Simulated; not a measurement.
# SnH2ClO2 radical: geometry optimisation

The task: find the minimum of SnH2ClO2 radical nearest to the start.

The runs use an electronic-structure code; UKS PBE-D4/def2-SVP.

## Step 1: The starting structure

6 atoms, charge 0, spin multiplicity 2.

Atoms are counted from 1 here; the program's logs count them from 0.

Bond lengths: O1–Sn2 2.034 Å, O1–H5 0.979 Å, Sn2–O3 2.027 Å, Sn2–Cl4 2.411 Å, O3–H6 0.981 Å. Angles: Sn2–O1–H5 110.4°, O1–Sn2–O3 101.9°, O1–Sn2–Cl4 108.7°, O3–Sn2–Cl4 106.5°, Sn2–O3–H6 108.1°.

Coordinates:

```xyz
6

O    -0.4518    1.4650   -0.1623
Sn    0.3956   -0.3106   -0.6774
O     1.2484   -0.8884    1.0682
Cl   -1.3597   -1.8983   -1.1388
H    -1.2258    1.6512   -0.7327
H     1.4355   -0.0830    1.5970
```

## Step 2: Relaxation

File input.yaml:

```yaml
crystal:
  periodic: [false, false, false]
  atoms:
    - { symbol: O, position_ang: [-0.45178, 1.465029, -0.162299] }
    - { symbol: Sn, position_ang: [0.395588, -0.310633, -0.67743] }
    - { symbol: O, position_ang: [1.248368, -0.888389, 1.068197] }
    - { symbol: Cl, position_ang: [-1.359707, -1.898316, -1.138845] }
    - { symbol: H, position_ang: [-1.22583, 1.651235, -0.732686] }
    - { symbol: H, position_ang: [1.435462, -0.083026, 1.596963] }
magnetization:
  spin_polarized: true
  initial_magnetization: 1
basis:
  gaussian: { orbitals: def2-SVP }
hamiltonian:
  xc: pbe
  dispersion: d4
output:
  forces: true
relax:
  f_tol: 0.003
  max_steps: 120
```

On the command line:

```sh
dft run input.yaml --threads 1 --pin off --max-ram 2048MiB --backend cpu --events-out ev --progress --plain --runs-dir out
```

Output:

```text
Warning: RAYON_NUM_THREADS=1 ignored (pool sized by the plan → 1); use --threads N
The last accepted step is kept in <dir> (removed where the run ends without a failure and the disk answers)
Engine: dft, x86_64-unknown-linux-gnu
Functional definition: PBE
  parameter kappa = 0.804
  parameter beta = 0.06672455060314922
  exchange = pbe_x(kappa = kappa, mu = beta*pi^2/3)
  correlation = pbe_c(beta = beta)
888 factors; their error is unknown
mean field evaluation 1: about -22452.3661 eV, gradient 5.8e1 eV
mean field evaluation 2: about -22296.4952 eV, gradient 1.7e2 eV
mean field evaluation 4: about -22462.9389 eV, gradient 2.0e1 eV
mean field evaluation 8: about -22465.3964 eV, gradient 3.1e-1 eV
mean field evaluation 16: about -22465.3698 eV, gradient 1.0e-4 eV
mean field -22465.36975751 eV, -825.5871110139 hartree, gradient 2.1e-5 eV, S^2 0.752103; 2 other end points of the search recorded, 0 dependent functions left out
the calculation of the forces begins
reference -22465.36979204 eV, -825.5871122828 hartree; 29, 28 occupied and 53, 54 virtual orbitals, 888 factors
relax step   1: F+E_penalty+E_count = -22465.50562685 eV  Δ(F+E_penalty+E_count) = +0.000e0 eV  max|allowed force component| = 2.002e-2 eV/Å  Δτ_max = 0.0000 Å  (59 SCF iters, accepted)
these checks for a lower state are left out or cut short: starts, cluster_reference, orbital_swaps, neighbouring_geometries, increment
888 factors; their error is unknown
mean field -22465.36985971 eV, -825.5871147696 hartree, gradient 5.3e-5 eV, S^2 0.752101; 0 other end points of the search recorded, 0 dependent functions left out
the calculation of the forces begins
reference -22465.36989424 eV, -825.5871160387 hartree; 29, 28 occupied and 53, 54 virtual orbitals, 888 factors
relax step   2: F+E_penalty+E_count = -22465.50568124 eV  Δ(F+E_penalty+E_count) = -5.439e-5 eV  max|allowed force component| = 5.327e-3 eV/Å  Δτ_max = 0.0043 Å  (29 SCF iters, accepted)
these checks for a lower state are left out or cut short: starts, cluster_reference, orbital_swaps, neighbouring_geometries, increment
888 factors; their error is unknown
mean field evaluation 32: about -22465.3965 eV, gradient 3.5e-1 eV
mean field -22465.36993732 eV, -825.5871176219 hartree, gradient 5.3e-5 eV, S^2 0.752098; 0 other end points of the search recorded, 0 dependent functions left out
the calculation of the forces begins
reference -22465.36997186 eV, -825.5871188911 hartree; 29, 28 occupied and 53, 54 virtual orbitals, 888 factors
relax step   3: F+E_penalty+E_count = -22465.50571466 eV  Δ(F+E_penalty+E_count) = -3.342e-5 eV  max|allowed force component| = 7.249e-3 eV/Å  Δτ_max = 0.0067 Å  (29 SCF iters, accepted)
these checks for a lower state are left out or cut short: starts, cluster_reference, orbital_swaps, neighbouring_geometries, increment
888 factors; their error is unknown
mean field -22465.36916282 eV, -825.5870891595 hartree, gradient 5.6e-5 eV, S^2 0.752091; 0 other end points of the search recorded, 0 dependent functions left out
the calculation of the forces begins
reference -22465.36919736 eV, -825.5870904287 hartree; 29, 28 occupied and 53, 54 virtual orbitals, 888 factors
relax step   4: F+E_penalty+E_count = -22465.50500369 eV  Δ(F+E_penalty+E_count) = +7.110e-4 eV  max|allowed force component| = 1.205e-1 eV/Å  Δτ_max = 0.0131 Å  (29 SCF iters, rejected (line search))
these checks for a lower state are left out or cut short: starts, cluster_reference, orbital_swaps, neighbouring_geometries, increment
888 factors; their error is unknown
mean field -22465.36994074 eV, -825.5871177475 hartree, gradient 5.2e-5 eV, S^2 0.752095; 0 other end points of the search recorded, 0 dependent functions left out
the calculation of the forces begins
reference -22465.36997528 eV, -825.5871190169 hartree; 29, 28 occupied and 53, 54 virtual orbitals, 888 factors
relax step   5: F+E_penalty+E_count = -22465.50572811 eV  Δ(F+E_penalty+E_count) = -1.345e-5 eV  max|allowed force component| = 2.551e-3 eV/Å  Δτ_max = 0.0057 Å  (29 SCF iters, accepted)
888 factors; their error is unknown
mean field evaluation 64: about -22465.3699 eV, gradient 1.0e-4 eV
mean field -22465.36994074 eV, -825.5871177475 hartree, gradient 5.2e-5 eV, S^2 0.752095; 3 other end points of the search recorded, 0 dependent functions left out
the calculation of the forces begins
reference -22465.36997528 eV, -825.5871190169 hartree; 29, 28 occupied and 53, 54 virtual orbitals, 888 factors
Total energy: -22465.50576265 eV, -825.5921091107 hartree
Atom 0 at    -0.454491     1.458717    -0.152727 Å, force     0.000090     0.001579     0.000477 eV/Å
Atom 1 at     0.391910    -0.313349    -0.678946 Å, force     0.000463    -0.002551     0.001799 eV/Å
Atom 2 at     1.258064    -0.885959     1.062118 Å, force    -0.001238     0.000531    -0.000835 eV/Å
Atom 3 at    -1.360461    -1.906871    -1.137132 Å, force     0.001218     0.000254    -0.000050 eV/Å
Atom 4 at    -1.215085     1.662424    -0.734818 Å, force     0.000205    -0.000110     0.000714 eV/Å
Atom 5 at     1.422165    -0.079063     1.595405 Å, force    -0.000738     0.000296    -0.002106 eV/Å
Dipole moment:     0.158658     0.444865    -0.218295 e Å
```

It took 9.7 s on 1 thread of AMD EPYC 9R45 (Zen 5), shared host; peak memory 0.2 GiB.

The steps of the relaxation:

```
step  energy from step 1 (eV)  largest force component (eV/Å)
   1                   0.0000                          0.0200
   2                  -0.0001                          0.0053
   3                  -0.0001                          0.0072
   4                   0.0006                          0.1205
   5                  -0.0001                          0.0026
```

Bond lengths before and after, largest changes first:

```
   bond  before (Å)  after (Å)  change (Å)
Sn2–Cl4       2.411      2.412      +0.001
 O1–Sn2       2.034      2.033      -0.001
  O3–H6       0.981      0.981      -0.000
 Sn2–O3       2.027      2.027      +0.000
  O1–H5       0.979      0.979      -0.000
```

## Step 3: What came out

```
             quantity      value
        energy gained  0.0001 eV
root mean square move    0.012 Å
        dipole moment     2.50 D
```

In words: Bond lengths: O1–Sn2 2.033 Å, O1–H5 0.979 Å, Sn2–O3 2.027 Å, Sn2–Cl4 2.412 Å, O3–H6 0.981 Å. Angles: Sn2–O1–H5 110.5°, O1–Sn2–O3 101.6°, O1–Sn2–Cl4 108.8°, O3–Sn2–Cl4 106.7°, Sn2–O3–H6 107.8°. No frequencies were computed here.
